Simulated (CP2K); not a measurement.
# GFN1-xTB run of CH5BNPZn (SMILES PB1C[N]1[ZnH])

What is the energy difference between two shapes of CH5BNPZn at GFN1-xTB? 

The calculation is run with CP2K 2026.2.

**1. Starting point**

CH5BNPZn: 10 atoms, total charge 0, spin state singlet. As SMILES, `PB1C[N]1[ZnH]`. The shape comes from GFN2-xTB, which is rough for such elements, and wasn't checked as a minimum. This is one conformer, not always the lowest.

Bond lengths: P1–B2 1.876 Å, B2–C3 1.540 Å, B2–N4 1.363 Å, C3–N4 1.497 Å, N4–Zn5 1.825 Å, P1–H6 1.386 Å, P1–H7 1.387 Å, C3–H8 1.088 Å, C3–H9 1.088 Å, Zn5–H10 1.485 Å. Some angles: P1–B2–C3 154.2°, P1–B2–N4 143.4°, C3–B2–N4 61.8°, B2–C3–N4 53.3°, B2–N4–C3 64.9°, B2–N4–Zn5 168.8°, C3–N4–Zn5 126.2°, B2–P1–H6 97.1°, B2–P1–H7 96.9°, B2–C3–H8 122.6°.

**2. A single-point energy at GFN1-xTB**

run.inp reads:

```
&GLOBAL
  PROJECT run
  RUN_TYPE ENERGY
  PRINT_LEVEL MEDIUM
&END GLOBAL

&FORCE_EVAL
  METHOD QS
  &DFT
    &QS
      METHOD XTB
      EPS_DEFAULT 1.0E-10
      &XTB
        GFN_TYPE TBLITE
        &TBLITE
          METHOD GFN1
        &END TBLITE
        CHECK_ATOMIC_CHARGES F
      &END XTB
    &END QS
    &POISSON
      PERIODIC NONE
      POISSON_SOLVER ANALYTIC
    &END POISSON
    &SCF
      SCF_GUESS ATOMIC
      EPS_SCF 1.0E-07
      MAX_SCF 150
      ADDED_MOS 4
      &DIAGONALIZATION
        ALGORITHM STANDARD
      &END DIAGONALIZATION
      &MIXING
        METHOD DIRECT_P_MIXING
        ALPHA 0.4
      &END MIXING
      &SMEAR ON
        METHOD FERMI_DIRAC
        ELECTRONIC_TEMPERATURE [K] 300
      &END SMEAR
    &END SCF
    &PRINT
      &MOMENTS
        PERIODIC F
        REFERENCE COM
        MAX_MOMENT 1
      &END MOMENTS
      &MO ON
        ENERGIES T
        OCCUPATION_NUMBERS T
        NDIGITS 6
        &EACH
          QS_SCF 0
        &END EACH
        ADD_LAST NUMERIC
      &END MO
      &HIRSHFELD OFF
      &END HIRSHFELD
    &END PRINT
  &END DFT
  &SUBSYS
    &CELL
      ABC 22.2 19.3 20.1
      PERIODIC NONE
    &END CELL
    &COORD
      UNIT bohr
      P     -3.2671475    -2.2334673    -2.6094094
      B     -0.9329956    -0.8682536    -0.3159244
      C      0.3810633    -0.6571901     2.2715075
      N      1.1929274     0.5754783    -0.1426365
      Zn     3.9936527     2.5397730    -0.5829049
      H     -5.4084718    -1.8794082    -1.1442103
      H     -3.6636309    -0.0457503    -3.9983014
      H     -0.2727253     0.6194333     3.7438120
      H      1.6476900    -2.1019613     3.0013386
      H      6.3296377     4.0513649    -0.2232900
    &END COORD
    &TOPOLOGY
      &CENTER_COORDINATES
      &END CENTER_COORDINATES
    &END TOPOLOGY
  &END SUBSYS
&END FORCE_EVAL
```

Run with:

```
OMP_NUM_THREADS=1 cp2k.psmp -i run.inp -o run.out
```

What it wrote:

```text
CP2K| version string:                                       CP2K version 2026.2
[...]
 GLOBAL| Method name                                                        CP2K
[...]
 GLOBAL| Run type                                                         ENERGY
[...]
                             - Atoms:                                         10
[...]
                             - Spherical basis functions:                     35
[...]
 Number of electrons:                                                         24
[...]
  *** SCF run converged in    16 steps ***
[...]
  Fermi energy:                                                -0.23818790444796
[...]
 TB_DIPOLE| Moment [Debye]          1.09740986       0.99263126      -0.43483505
 TB_DIPOLE| Derivative [a.u.]       0.00000000       0.00000000       0.00000000
[...]
 ENERGY| Total FORCE_EVAL ( QS ) energy [hartree]            -12.792507961506431
[...]
```

Run time: 0.86 s. Hardware: 1 thread of AMD EPYC 9R45 (Zen 5), shared host; peak memory 0.19 GiB.

**3. The distorted shape**

job.inp reads:

```
&GLOBAL
 PROJECT_NAME job
 RUN_TYPE ENERGY
 PRINT_LEVEL MEDIUM
&END
&FORCE_EVAL
 METHOD Quickstep
 &DFT
  &QS
   METHOD XTB
   EPS_DEFAULT 1.0E-10
   &XTB
    GFN_TYPE TBLITE
    &TBLITE
     METHOD GFN1
    &END
    CHECK_ATOMIC_CHARGES F
   &END
  &END
  &POISSON
   PERIODIC NONE
   POISSON_SOLVER ANALYTIC
  &END
  &SCF
   SCF_GUESS ATOMIC
   EPS_SCF 1.0E-07
   MAX_SCF 150
   ADDED_MOS 4
   &DIAGONALIZATION
    ALGORITHM STANDARD
   &END
   &MIXING
    METHOD DIRECT_P_MIXING
    ALPHA 0.4
   &END
   &SMEAR ON
    METHOD FERMI_DIRAC
    ELECTRONIC_TEMPERATURE [K] 300
   &END
  &END
  &PRINT
   &MOMENTS
    PERIODIC F
    REFERENCE COM
    MAX_MOMENT 1
   &END
   &MO ON
    ENERGIES T
    OCCUPATION_NUMBERS T
    NDIGITS 6
    &EACH
     QS_SCF 0
    &END
    ADD_LAST NUMERIC
   &END
   &HIRSHFELD OFF
   &END
  &END
 &END
 &SUBSYS
  &CELL
   ABC 22.2 19.3 20.1
   PERIODIC NONE
  &END
  &COORD
   UNIT bohr
   P     -3.2671475    -2.2334673    -2.6094094
   B     -2.2086193    -1.7345399    -0.4199028
   C      0.3810633    -0.6571901     2.2715075
   N      1.1929274     0.5754783    -0.1426365
   Zn     3.9936527     2.5397730    -0.5829049
   H     -5.4084718    -1.8794082    -1.1442103
   H     -3.6636309    -0.0457503    -3.9983014
   H     -0.2727253     0.6194333     3.7438120
   H      1.6476900    -2.1019613     3.0013386
   H      6.3296377     4.0513649    -0.2232900
  &END
  &TOPOLOGY
   &CENTER_COORDINATES
   &END
  &END
 &END
&END
```

Run with:

```
OMP_NUM_THREADS=1 cp2k.psmp -i job.inp > job.out 2>&1
```

What it wrote:

```text
CP2K| version string:                                       CP2K version 2026.2
[...]
 GLOBAL| Method name                                                        CP2K
[...]
 GLOBAL| Run type                                                         ENERGY
[...]
                             - Atoms:                                         10
[...]
                             - Spherical basis functions:                     35
[...]
 Number of electrons:                                                         24
[...]
  *** SCF run converged in    20 steps ***
[...]
  Fermi energy:                                                -0.28859228518635
[...]
 TB_DIPOLE| Moment [Debye]         -1.33180235      -0.36029871      -0.50578854
 TB_DIPOLE| Derivative [a.u.]       0.00000000       0.00000000       0.00000000
[...]
 ENERGY| Total FORCE_EVAL ( QS ) energy [hartree]            -12.297257661482567
[...]
```

It took 0.86 s on 1 thread of AMD EPYC 9R45 (Zen 5), shared host; peak memory 0.19 GiB.

**4. What came out**

At GFN1-xTB:

| quantity | value |
| --- | --- |
| first shape: total energy | -12.79251 Eh |
| first shape: dipole moment (from atomic charges alone) | 1.54 D |
| first shape: HOMO energy | -10.17 eV |
| first shape: LUMO energy | -5.59 eV |
| first shape: HOMO–LUMO gap | 4.58 eV |
| distorted shape: total energy | -12.29726 Eh |
| distorted shape: dipole moment (from atomic charges alone) | 1.47 D |
| distorted shape: HOMO energy | -8.71 eV |
| distorted shape: LUMO energy | -7.00 eV |
| distorted shape: HOMO–LUMO gap | 1.70 eV |
| energy change with the atoms displaced | 13.476 eV |

**Reading.** With the atoms displaced the energy rises by 13.48 eV (1300 kJ/mol). The first shape isn't relaxed at this level, so the change isn't measured from a minimum. The dipole (first shape) comes from point charges on the atoms alone, without atomic dipoles, so it is partial. The dipole (distorted shape) comes from point charges on the atoms alone, without atomic dipoles, so it is partial.
